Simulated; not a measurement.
**Si2C: the cell at several levels of theory**

Aim: relax an ordered 6-atom cell of Si2C on the diamond lattice (P-3m1) with PBE and r2SCAN and see how far the functionals disagree on the cell. This is a trial cell built on a prototype, not taken from a measured structure, and it needn't be the compound's ground state.

Code: an electronic-structure code. PAW datasets, plane waves, zero pressure. Note: simulated data, non-magnetic, for a generated structure that need not be the stable one.

### 1 The cell

This is the cell as the run starts from it, not yet at rest; its lengths are not the crystal's.

The symmetry is P-3m1 (No. 164, trigonal); conventional cell a = 3.244 Å, c = 7.947 Å, 12.07 Å³ an atom. Around C lie 3 C at 1.99 Å and 1 Si at 1.99 Å; around Si lie 3 Si at 1.99 Å and 1 C at 1.99 Å; around Si lie 4 Si at 1.99 Å.

As a file:

```
CELL_PARAMETERS angstrom
3.24421 0.00000 0.00000
-1.62211 2.80957 0.00000
0.00000 0.00000 7.94667
ATOMIC_POSITIONS crystal
C 0.66667 0.33333 0.54167
Si 0.33333 0.66667 0.20833
Si 0.00000 0.00000 0.87500
C 0.33333 0.66667 0.45833
Si 0.00000 0.00000 0.12500
Si 0.66667 0.33333 0.79167
```

### 2 PBE: cell and atoms

input.yaml reads:

```yaml
crystal:
  lattice:
    - [3.2442130816, 0.0, 0.0]
    - [-1.6221065408, 2.8095709439, 0.0]
    - [0.0, 0.0, 7.9466666667]
  atoms:
    - { symbol: C, position: [0.6666666667, 0.3333333333, 0.5416666667] }
    - { symbol: Si, position: [0.3333333333, 0.6666666667, 0.2083333333] }
    - { symbol: Si, position: [0.0, 0.0, 0.875] }
    - { symbol: C, position: [0.3333333333, 0.6666666667, 0.4583333333] }
    - { symbol: Si, position: [0.0, 0.0, 0.125] }
    - { symbol: Si, position: [0.6666666667, 0.3333333333, 0.7916666667] }
kpoints:
  mp_grid: { grid: [12, 12, 4] }
hamiltonian:
  xc: pbe
scf:
  occupations: { method: fermi_dirac, width: 0.02 }
relax:
  f_tol: 0.005
  cell: {}
output:
  write_density: true
  write_potential: true
  elf: true
  volumetric_format: npy
```

Command:

```
$ dft run input.yaml --threads 4 --pin off --max-ram 6451MiB --backend cpu --events-out ev --progress --plain --runs-dir out
```

The program printed:

```text
Warning: RAYON_NUM_THREADS=4 ignored (pool sized by the plan → 4); use --threads N
Engine: dft, x86_64-unknown-linux-gnu
Pseudopotentials: kind: paw
Pseudopotential: C, paw, valence charge 4, recommended cutoff 420 eV (normal), C.paw
Pseudopotential: Si, paw, valence charge 4, recommended cutoff 420 eV (normal), Si.paw
Functional definition: PBE
  parameter kappa = 0.804
  parameter beta = 0.06672455060314922
  exchange = pbe_x(kappa = kappa, mu = beta*pi^2/3)
  correlation = pbe_c(beta = beta)
Crystal: 6 atoms, lattice volume = 72.433 Å³
Basis set: ecut = 420 eV, 1407 PW (Γ), exchange–correlation on 48×48×108 points (8 copies of the dense FFT grid, shifted against one another)
Bands: 18, of which v1, the nominal top of the filled ones, is band 12 counted from 1 (11 counted from 0)
Symmetry: 12 space group operations
Space group: P-3m1 (ITA 164), of the structure as read, at distance tolerance 4.2e-5 Å
k-points: 69 of 576
Non-local potential: C, projectors of the file, l = 0: 2, l = 1: 2, l = 2: 1
Non-local potential: Si, projectors of the file, l = 0: 2, l = 1: 2, l = 2: 2
PAW form: soft (Blöchl's): semilocal exchange-correlation on the pseudo side does not see the compensation charge
PAW one-centre angular grid: C, 110 points (default); XC on 64 Gauss nodes
PAW one-centre angular grid: Si, 110 points (default); XC on 64 Gauss nodes
Initial density: superposition of atomic densities (neutral atoms: chi_scale 0, normalization atom), corrected by the library's trained network
Initial wavefunctions: pseudopotential atomic-orbital guess
Functional: x = pbe(κ = 0.804, μ = 0.2195149727645171), c = pbe(β = 0.06672455060314922)
SCF iter   1: F=—  HF=-3032.910593 eV  |F-HF|=—  |Δ(HF+E_count)|=         —  Δρ=4.07e-3  dr2=1.56e-2  ethr=1.77e-3  ⟨swp⟩=7.1  Hψ=8064  notcnv=0
preconditioner: auto → Kerker (q_TF=auto, 2.270 Å⁻¹)  [metal: Δε(μ)=0.045 eV  Ē_g=9.568 eV  σ=0.020 eV  W_gap=0.49  n_scr=10 (ndim 8)  ℏωp=21.4 eV  f_vac=0.000  D(μ)=0.96/eV (n_scr^D=2)]
SCF iter   2: F=—  HF=-3032.909563 eV  |F-HF|=—  |Δ(HF+E_count)|=   1.03e-3  Δρ=2.33e-3  dr2=6.46e-3  ethr=6.51e-5  ⟨swp⟩=2.3  Hψ=2258  notcnv=0  defer=74
SCF iter   3: F=—  HF=-3032.908519 eV  |F-HF|=—  |Δ(HF+E_count)|=   1.04e-3  Δρ=5.08e-4  dr2=2.57e-4  ethr=2.69e-5  ⟨swp⟩=2.6  Hψ=2139  notcnv=0  defer=97
SCF iter   4: F=—  HF=-3032.908486 eV  |F-HF|=—  |Δ(HF+E_count)|=   3.30e-5  Δρ=1.37e-4  dr2=8.08e-5  ethr=1.07e-6  ⟨swp⟩=2.6  Hψ=2036  notcnv=0  defer=97
SCF iter   5: F=—  HF=-3032.908458 eV  |F-HF|=—  |Δ(HF+E_count)|=   2.82e-5  Δρ=5.19e-5  dr2=1.58e-5  ethr=3.37e-7  ⟨swp⟩=1.1  Hψ=1189  notcnv=0  defer=97
SCF iter   6: F=—  HF=-3032.908456 eV  |F-HF|=—  |Δ(HF+E_count)|=   1.48e-6  Δρ=2.20e-5  dr2=1.95e-6  ethr=6.60e-8  ⟨swp⟩=1.9  Hψ=1359  notcnv=0  defer=97
SCF iter   7: F=-3032.908456 eV  HF=-3032.908456 eV  |F-HF|=9.04e-9  |Δ(HF+E_count)|=   3.30e-8  Δρ=4.23e-6  dr2=3.42e-8  ethr=4.17e-10  ⟨swp⟩=7.5  Hψ=7926  notcnv=0
SCF 1 converged in 7 iterations: F = -3032.908456 eV  dr2 = 3.42e-8
relax step   1: F+E_penalty+E_count = -3032.90845632 eV  Δ(F+E_penalty+E_count) = +0.000e0 eV  max|allowed force component| = 7.924e0 eV/Å  Δτ_max = 0.0000 Å  P = +58.906 GPa  Ω = 72.433 Å³  (7 SCF iters, dr2 threshold 1.00e-7 eV, accepted)
Crystal: 6 atoms, lattice volume = 81.674 Å³
Basis set: ecut = 420 eV, 1587 PW (Γ), exchange–correlation on 48×48×108 points (8 copies of the dense FFT grid, shifted against one another)
Initial density: handed on by an earlier stage of this run
Initial wavefunctions: those handed on with the density
SCF iter   1: F=—  HF=-3037.933356 eV  |F-HF|=—  |Δ(HF+E_count)|=         —  Δρ=3.53e-2  dr2=3.91e0  ethr=3.10e-3  ⟨swp⟩=7.2  Hψ=7989  notcnv=0
preconditioner: auto → Kerker (q_TF=auto, 2.225 Å⁻¹)  [metal: Δε(μ)=0.012 eV  Ē_g=8.997 eV  σ=0.020 eV  W_gap=0.15  n_scr=10 (ndim 8)  ℏωp=20.1 eV  f_vac=0.000  D(μ)=1.49/eV (n_scr^D=4)]
SCF iter   2: F=—  HF=-3037.603708 eV  |F-HF|=—  |Δ(HF+E_count)|=   3.30e-1  Δρ=1.84e-2  dr2=1.30e0  ethr=3.10e-3  ⟨swp⟩=1.9  Hψ=1933  notcnv=0  defer=54
SCF iter   3: F=—  HF=-3037.442272 eV  |F-HF|=—  |Δ(HF+E_count)|=   1.61e-1  Δρ=3.05e-3  dr2=5.92e-2  ethr=3.10e-3  ⟨swp⟩=2.6  Hψ=1800  notcnv=0  defer=54
SCF iter   4: F=—  HF=-3037.435845 eV  |F-HF|=—  |Δ(HF+E_count)|=   6.43e-3  Δρ=1.53e-3  dr2=5.14e-3  ethr=2.47e-4  ⟨swp⟩=2.4  Hψ=2055  notcnv=0  defer=89
SCF iter   5: F=—  HF=-3037.435411 eV  |F-HF|=—  |Δ(HF+E_count)|=   4.34e-4  Δρ=3.87e-4  dr2=3.06e-4  ethr=2.14e-5  ⟨swp⟩=2.7  Hψ=2161  notcnv=0  defer=89
SCF iter   6: F=—  HF=-3037.435409 eV  |F-HF|=—  |Δ(HF+E_count)|=   2.52e-6  Δρ=1.15e-4  dr2=4.48e-5  ethr=1.27e-6  ⟨swp⟩=2.6  Hψ=2032  notcnv=0  defer=89
SCF iter   7: F=—  HF=-3037.435418 eV  |F-HF|=—  |Δ(HF+E_count)|=   9.34e-6  Δρ=3.54e-5  dr2=2.59e-6  ethr=1.87e-7  ⟨swp⟩=2.7  Hψ=1952  notcnv=0  defer=89
SCF iter   8: F=-3037.435418 eV  HF=-3037.435418 eV  |F-HF|=8.45e-8  |Δ(HF+E_count)|=   5.26e-7  Δρ=8.35e-6  dr2=1.52e-7  ethr=2.50e-9  ⟨swp⟩=9.0  Hψ=7594  notcnv=0
SCF 2 converged in 8 iterations: F = -3037.435418 eV  dr2 = 1.52e-7
relax step   2: F+E_penalty+E_count = -3037.43541830 eV  Δ(F+E_penalty+E_count) = -4.527e0 eV  max|allowed force component| = 3.628e0 eV/Å  Δτ_max = 0.1949 Å  P = +19.992 GPa  Ω = 81.674 Å³  energy of the carried Pulay correction = -8.007e-3 eV  (8 SCF iters, dr2 threshold 6.00e-7 eV, accepted)
Crystal: 6 atoms, lattice volume = 87.572 Å³
Basis set: ecut = 420 eV, 1709 PW (Γ), exchange–correlation on 48×48×108 points (8 copies of the dense FFT grid, shifted against one another)
SCF iter   1: F=—  HF=-3038.624508 eV  |F-HF|=—  |Δ(HF+E_count)|=         —  Δρ=2.15e-2  dr2=2.08e0  ethr=3.10e-3  ⟨swp⟩=7.4  Hψ=7177  notcnv=0
preconditioner: auto → Kerker (q_TF=auto, 2.199 Å⁻¹)  [metal: Δε(μ)=0.030 eV  Ē_g=8.665 eV  σ=0.020 eV  W_gap=0.36  n_scr=12 (ndim 8)  ℏωp=19.4 eV  f_vac=0.000  D(μ)=1.58/eV (n_scr^D=4)]
SCF iter   2: F=—  HF=-3038.473797 eV  |F-HF|=—  |Δ(HF+E_count)|=   1.51e-1  Δρ=1.10e-2  dr2=6.91e-1  ethr=3.10e-3  ⟨swp⟩=1.0  Hψ=1794  notcnv=0  defer=2
SCF iter   3: F=—  HF=-3038.402095 eV  |F-HF|=—  |Δ(HF+E_count)|=   7.17e-2  Δρ=1.88e-3  dr2=1.50e-2  ethr=2.88e-3  ⟨swp⟩=2.0  Hψ=1404  notcnv=0  defer=5
SCF iter   4: F=—  HF=-3038.400539 eV  |F-HF|=—  |Δ(HF+E_count)|=   1.56e-3  Δρ=6.57e-4  dr2=1.61e-3  ethr=6.26e-5  ⟨swp⟩=2.7  Hψ=2253  notcnv=0  defer=78
SCF iter   5: F=—  HF=-3038.400639 eV  |F-HF|=—  |Δ(HF+E_count)|=   1.00e-4  Δρ=1.72e-4  dr2=3.79e-5  ethr=6.70e-6  ⟨swp⟩=2.5  Hψ=1921  notcnv=0  defer=78
SCF iter   6: F=—  HF=-3038.400857 eV  |F-HF|=—  |Δ(HF+E_count)|=   2.19e-4  Δρ=4.90e-5  dr2=4.86e-6  ethr=1.58e-7  ⟨swp⟩=2.2  Hψ=1951  notcnv=0  defer=78
SCF iter   7: F=-3038.400860 eV  HF=-3038.400860 eV  |F-HF|=4.82e-8  |Δ(HF+E_count)|=   2.94e-6  Δρ=1.28e-5  dr2=2.62e-7  ethr=2.50e-9  ⟨swp⟩=7.1  Hψ=8143  notcnv=0
SCF 3 converged in 7 iterations: F = -3038.400860 eV  dr2 = 2.62e-7
relax step   3: F+E_penalty+E_count = -3038.40086032 eV  Δ(F+E_penalty+E_count) = -9.654e-1 eV  max|allowed force component| = 6.937e-1 eV/Å  Δτ_max = 0.1273 Å  P = +5.069 GPa  Ω = 87.572 Å³  energy of the carried Pulay correction = -1.264e-2 eV  (7 SCF iters, dr2 threshold 6.00e-7 eV, accepted)
[... from here on, the SCF cycles and remarks between the steps are left out ...]
relax step   4: F+E_penalty+E_count = -3038.52251416 eV  Δ(F+E_penalty+E_count) = -1.217e-1 eV  max|allowed force component| = 4.220e-1 eV/Å  Δτ_max = 0.0351 Å  P = +1.177 GPa  Ω = 91.778 Å³  energy of the carried Pulay correction = -1.574e-2 eV  (7 SCF iters, dr2 threshold 6.00e-7 eV, accepted)
relax step   5: F+E_penalty+E_count = -3038.54946375 eV  Δ(F+E_penalty+E_count) = -2.695e-2 eV  max|allowed force component| = 1.645e-1 eV/Å  Δτ_max = 0.0544 Å  P = +0.573 GPa  Ω = 91.215 Å³  energy of the carried Pulay correction = -1.533e-2 eV  (6 SCF iters, dr2 threshold 6.00e-7 eV, accepted)
relax step   6: F+E_penalty+E_count = -3038.55458409 eV  Δ(F+E_penalty+E_count) = -5.120e-3 eV  max|allowed force component| = 2.767e-2 eV/Å  Δτ_max = 0.0135 Å  P = -0.141 GPa  Ω = 92.049 Å³  energy of the carried Pulay correction = -1.593e-2 eV  (6 SCF iters, dr2 threshold 6.00e-7 eV, accepted)
relax step   7: F+E_penalty+E_count = -3038.55475636 eV  Δ(F+E_penalty+E_count) = -1.723e-4 eV  max|allowed force component| = 1.026e-2 eV/Å  Δτ_max = 0.0008 Å  P = +0.038 GPa  Ω = 91.916 Å³  energy of the carried Pulay correction = -1.584e-2 eV  (6 SCF iters, dr2 threshold 1.66e-7 eV, accepted)
relax step   8: F+E_penalty+E_count = -3038.55474622 eV  Δ(F+E_penalty+E_count) = +1.014e-5 eV  max|allowed force component| = 4.224e-4 eV/Å  Δτ_max = 0.0002 Å  P = +0.000 GPa  Ω = 91.939 Å³  energy of the carried Pulay correction = -1.585e-2 eV  (6 SCF iters, accepted)
relax step   9: F+E_penalty+E_count = -3038.60252214 eV  Δ(F+E_penalty+E_count) = -4.778e-2 eV  max|allowed force component| = 2.208e-3 eV/Å  Δτ_max = 0.0000 Å  P = +0.587 GPa  Ω = 91.939 Å³  stress off target by 6.35e-1 GPa  SCF on the basis re-selected at this cell (its energy is not comparable with the rows above)  (7 SCF iters)
relax step  10: F+E_penalty+E_count = -3038.60314376 eV  Δ(F+E_penalty+E_count) = -6.216e-4 eV  max|allowed force component| = 5.310e-3 eV/Å  Δτ_max = 0.0017 Å  P = +0.046 GPa  Ω = 92.448 Å³  energy of the carried Pulay correction = -3.757e-4 eV  (6 SCF iters, dr2 threshold 6.00e-7 eV, accepted)
relax step  11: F+E_penalty+E_count = -3038.60311775 eV  Δ(F+E_penalty+E_count) = +2.601e-5 eV  max|allowed force component| = 1.157e-3 eV/Å  Δτ_max = 0.0002 Å  P = +0.001 GPa  Ω = 92.500 Å³  energy of the carried Pulay correction = -4.121e-4 eV  (6 SCF iters, dr2 threshold 9.25e-9 eV, accepted)
iter 1 solved again at ethr=4.56e-7 eV; its pass at ethr=3.10e-3 eV (dr2=1.09e-4 eV) is discarded
SCF iter   1: F=—  HF=-3038.603545 eV  |F-HF|=—  |Δ(HF+E_count)|=         —  Δρ=1.54e-5  dr2=4.89e-8  ethr=4.56e-7  ⟨swp⟩=3.1  Hψ=11208  notcnv=0
eigensolver tolerance schedule: the retry pair's looser diagonalisation over-reported the residual by 2239.42 of it (diagonalisation noise at 0.49 of the residual, at the tolerance the schedule requests for it); recorded, not acted on — ethr = c·dr2/N_el stays at c = 1.0e-1
preconditioner: auto → Kerker (q_TF=auto, 2.179 Å⁻¹)  [metal: Δε(μ)=0.015 eV  Ē_g=8.472 eV  σ=0.020 eV  W_gap=0.17  n_scr=22 (ndim 8)  ℏωp=18.9 eV  f_vac=0.000  D(μ)=1.24/eV (n_scr^D=4)]
SCF iter   2: F=—  HF=-3038.603531 eV  |F-HF|=—  |Δ(HF+E_count)|=   1.39e-5  Δρ=7.71e-6  dr2=7.68e-9  ethr=2.04e-10  ⟨swp⟩=2.6  Hψ=2337  notcnv=0
SCF iter   3: F=—  HF=-3038.603531 eV  |F-HF|=—  |Δ(HF+E_count)|=   3.89e-8  Δρ=2.75e-6  dr2=1.24e-9  ethr=3.20e-11  ⟨swp⟩=2.0  Hψ=1894  notcnv=0
iter 4 did not close the SCF: its close was put off for the readings that it lacked (scf_convergence_deferred on its scf_iter line)
SCF iter   4: F=-3038.603531 eV  HF=-3038.603531 eV  |F-HF|=1.91e-11  |Δ(HF+E_count)|=   5.38e-9  Δρ=3.09e-7  dr2=4.89e-11  ethr=5.15e-12  ⟨swp⟩=2.0  Hψ=1990  notcnv=0
iter 5 did not close the SCF: its close was put off for the readings that it lacked (scf_convergence_deferred on its scf_iter line)
SCF iter   5: F=-3038.603531 eV  HF=-3038.603531 eV  |F-HF|=9.09e-13  |Δ(HF+E_count)|=  4.00e-11  Δρ=8.73e-8  dr2=4.83e-12  ethr=1.00e-12  ⟨swp⟩=1.0  Hψ=1242  notcnv=0
iter 6 did not close the SCF: its close was put off for the readings that it lacked (scf_convergence_deferred on its scf_iter line)
SCF iter   6: F=-3038.603531 eV  HF=-3038.603531 eV  |F-HF|=0.00e0  |Δ(HF+E_count)|=    0.00e0  Δρ=1.49e-8  dr2=2.09e-13  ethr=1.00e-12  ⟨swp⟩=1.0  Hψ=1242  notcnv=0
iter 7 did not close the SCF: its close was put off for the readings that it lacked (scf_convergence_deferred on its scf_iter line)
SCF iter   7: F=-3038.603531 eV  HF=-3038.603531 eV  |F-HF|=4.55e-13  |Δ(HF+E_count)|=    0.00e0  Δρ=2.35e-9  dr2=1.90e-14  ethr=1.00e-12  ⟨swp⟩=1.0  Hψ=1242  notcnv=0
SCF iter   8: F=-3038.603531 eV  HF=-3038.603531 eV  |F-HF|=2.27e-12  |Δ(HF+E_count)|=  2.27e-12  Δρ=2.30e-9  dr2=3.97e-15  ethr=1.00e-12  ⟨swp⟩=3.0  Hψ=3855  notcnv=0
SCF 12 converged in 8 iterations: F = -3038.603531 eV  dr2 = 3.97e-15
relax step  12: F+E_penalty+E_count = -3038.60353106 eV  Δ(F+E_penalty+E_count) = -4.133e-4 eV  max|allowed force component| = 1.173e-3 eV/Å  Δτ_max = 0.0000 Å  P = +0.002 GPa  Ω = 92.500 Å³  stress off target by 4.73e-3 GPa  SCF on the basis re-selected at this cell (its energy is not comparable with the rows above)  (8 SCF iters)
basis re-selected at this cell: Δ(F+E_penalty+E_count) = -4.133e-4 eV, ΔP = +0.002 GPa vs the last step (what re-selecting the basis moved, of the pressure what is left beyond the Pulay correction that the steps carried, after the strain that the cell walked since its last selection, with what the two solves' SCF thresholds leave and, on support functions, any second-order correction that the steps lacked; it is no measure of the basis error at this ecutwfc). This SCF's stress stands 4.73e-3 GPa from its target on what of the cell is left free (relax.cell.stress_tol is 5.00e-2 GPa) and its largest allowed force component is 1.17e-3 eV/Å (relax.f_tol is 5.00e-3 eV/Å): within both
SCF converged after 8 iterations
Free energy (F): -3038.603531 eV
Harris-Foulkes:  -3038.603531 eV  (|F-HF|=2.27e-12)
Internal energy: -3038.601971 eV  (E = F + TS)
E sigma→0 (E₀):  -3038.602751 eV
Entropy (-TS):   -0.001560 eV (-0.260 meV/atom)
Fermi energy:    6.995448 eV
--- Per-component energies (eV) ---
  E_band       = 27.787089
  E_kinetic    = 324.887492
  E_local      = -342.438745  (includes V_loc(G=0)·N_el)
  E_nonlocal   = 159.827250
  E_hartree    = 103.757755
  E_xc         = -313.554632
  E_vxc        = -301.582538  (∫ρ·V_xc dr)
  E_paw        = -2247.634022  (= ΣΔE_a)
  E_vpaw       = -20.421913  (= ΣTr[D̂ρ^β])
  E_aug_tail   = 0.000033  (compensation charges beyond the density's cutoff)
  E_ewald      = -723.447102
  E_smearing   = -0.001560  (= −TS)
  E_closure    = -0.000000  (closes the sum)
  Σ components = -3038.603531   (vs F -3038.603531, Δ=0.00e0)
--- Forces (eV/Å), atoms counted from 1 ---
  atom   1  C      0.00000000     0.00000000     0.00117270
  atom   2  Si     0.00000000     0.00000000     0.00114294
  atom   3  Si     0.00000000     0.00000000     0.00091753
  atom   4  C     -0.00000000    -0.00000000    -0.00117270
  atom   5  Si    -0.00000000    -0.00000000    -0.00091753
  atom   6  Si    -0.00000000    -0.00000000    -0.00114294
  max |Σ_I F_I| component: 1.85e-17 eV/Å
--- Stress (GPa, compression-positive) ---
        0.004733      -0.000000       0.000000
       -0.000000       0.004733       0.000000
        0.000000       0.000000      -0.002483
  P = ⅓ Tr σ = 0.0023 GPa (0.023 kbar)
--- Band table (eV; the first three rows and the last of 69) ---
  k-point 0: bands = ["-7.1084", "-4.7573", "-4.6773", "-0.4762", "1.3840", "4.4464", "4.4464", "5.0371", "5.9699", "6.7544", "6.7544", "7.7450", "7.7450", "9.2242", "9.2242", "9.3476", "10.0412", "11.0876"]
  k-point 1: bands = ["-7.0762", "-5.3050", "-3.9387", "-1.1310", "2.0641", "4.4453", "4.4453", "4.9263", "5.8529", "6.8544", "6.8544", "7.5161", "7.5161", "8.9029", "9.4621", "9.4621", "10.2877", "11.0588"]
  k-point 2: bands = ["-7.0405", "-5.5325", "-3.4111", "-1.7491", "2.6792", "4.4445", "4.4445", "4.7192", "5.7380", "7.1310", "7.1310", "7.1379", "7.1379", "8.6155", "9.6916", "9.6916", "10.3971", "11.0890"]
  k-point 68: bands = ["-4.2331", "-4.2331", "-1.7379", "-0.2487", "-0.2487", "-0.2159", "2.4810", "2.5166", "2.5166", "3.4758", "3.4758", "3.7842", "9.7497", "9.7497", "9.8813", "9.8813", "10.8881", "11.0652"]
--- Relaxed structure (10 steps of the walk, 10 accepted, 2 SCFs on fresh bases) ---
  F+E_penalty+E_count = -3038.60353106 eV   max|allowed force component| = 1.173e-3 eV/Å   (the final SCF, on the basis selected at the relaxed cell)
  cell:  # Å, volume = 92.4997 Å³
    - [3.541557248529377, 1.4439372537007446e-32, -3.1976465133857325e-33]
    - [-1.7707786242646886, 3.06707854618336, 4.714221758721995e-33]
    - [-7.832602335580939e-33, 8.811677627528556e-33, 8.515716611368367]
  atoms:
    - { symbol: C, position: [0.6666666666666666, 0.3333333333333333, 0.5271615022001489] }
    - { symbol: Si, position: [0.3333333333333333, 0.6666666666666666, 0.25277586848922207] }
    - { symbol: Si, position: [-1.073348921413822e-33, 6.302690421764308e-34, 0.8632822037409152] }
    - { symbol: C, position: [0.3333333333333333, 0.6666666666666666, 0.47283849779985115] }
    - { symbol: Si, position: [-8.440912193777127e-34, -9.692052642531824e-34, 0.136717796259085] }
    - { symbol: Si, position: [0.6666666666666666, 0.3333333333333333, 0.7472241315107779] }
```

Run time: 8.7 s. Hardware: 4 threads of AMD EPYC 9R45 (Zen 5), shared host; peak memory 0.52 GiB.

The path of the relaxation:

```csv
step,energy change (meV/atom),largest force (eV/Å),pressure (GPa),volume (Å³/atom)
1,0.0,7.9236,58.91,12.072
2,-754.5,3.6284,19.99,13.612
3,-915.4,0.6937,5.07,14.595
4,-935.7,0.4220,1.18,15.296
5,-940.2,0.1645,0.57,15.203
6,-941.0,0.0277,-0.14,15.342
7,-941.0,0.0103,0.04,15.319
8,-941.0,0.0004,0.00,15.323
9,-949.0,0.0022,0.59,15.323
10,-949.1,0.0053,0.05,15.408
11,-949.1,0.0012,0.00,15.417
12,-949.2,0.0012,0.00,15.417
```

Steps 9, 12 solve the same cell on a plane-wave basis chosen anew, so the energy can jump there without a move.

The table lists every geometry solved, with passes on a fresh basis, whose energies don't compare exactly with the rows above.

|  | before | after | change |
| --- | --- | --- | --- |
| a (Å) | 3.244 | 3.542 | +9.17 % |
| c (Å) | 7.947 | 8.516 | +7.16 % |
| volume (Å³/atom) | 12.072 | 15.417 | +27.70 % |
| shortest distance (Å) | 1.987 | 1.874 | -5.67 % |
| space group | P-3m1 | P-3m1 | same |

Density in a lattice plane of the grid's cell (edges 3.54 and 8.52 Å, at 0.333 of the third edge), which holds C and Si.

Ten even steps from ' ' (0.03 e/Å³) to '@' (1.71 e/Å³):
```
                    
........            
....................
::......::::....::::
....  ..::..    ..::
        ............
          ::====--..
        ..--##%%==..
..      ..++@@@@**::
........::++%%@@**::
..  ..  ..::====--..
              ..    
                    
  ......            
..::::....          
::----::..        ..
..::::::..          
........            
                    
                    
```
Columns run along the first of these edges and rows up along the second, over one cell in 10 and 20 even steps from the bottom left corner. Atoms in the plane (fractional): C at (0.67, 0.53), Si at (0.67, 0.75).

ELF in the same plane.

Ten even steps from ' ' (0.02) to '@' (0.95):
```
--======::..    ..::
++++++++++==::::--++
%%****##%%##====**%%
%%##**%%@@##::::++@@
##++++##%%==------##
==::..--====------==
..    ..--##@@@@%%++
..    ..==%%@@@@%%++
--::::--++##==--****
========**%%==--####
--------==##%%%%%%++
..::--::..--++**==..
..::--::            
==++**==::        ..
##@@@@%%++::    ..==
%%@@@@@@##::    ..++
%%@@@@%%**::    ..++
++####**==..      --
--++++==::        ..
--==++--..        ..
```
Columns run along the first of these edges and rows up along the second, over one cell in 10 and 20 even steps from the bottom left corner. Atoms in the plane (fractional): C at (0.67, 0.53), Si at (0.67, 0.75).

Both are smooth fields of the valence electrons: close to the nuclei they are not physical.

Outside the cores ELF peaks at 0.96 on the C–Si line, 0.9 Å from C; 0.95 on the Si–Si line, 1.2 Å from Si; 0.86 beside C, off the lines to its neighbours, 0.7 Å from C.

(Continued in part 2 of 2.)
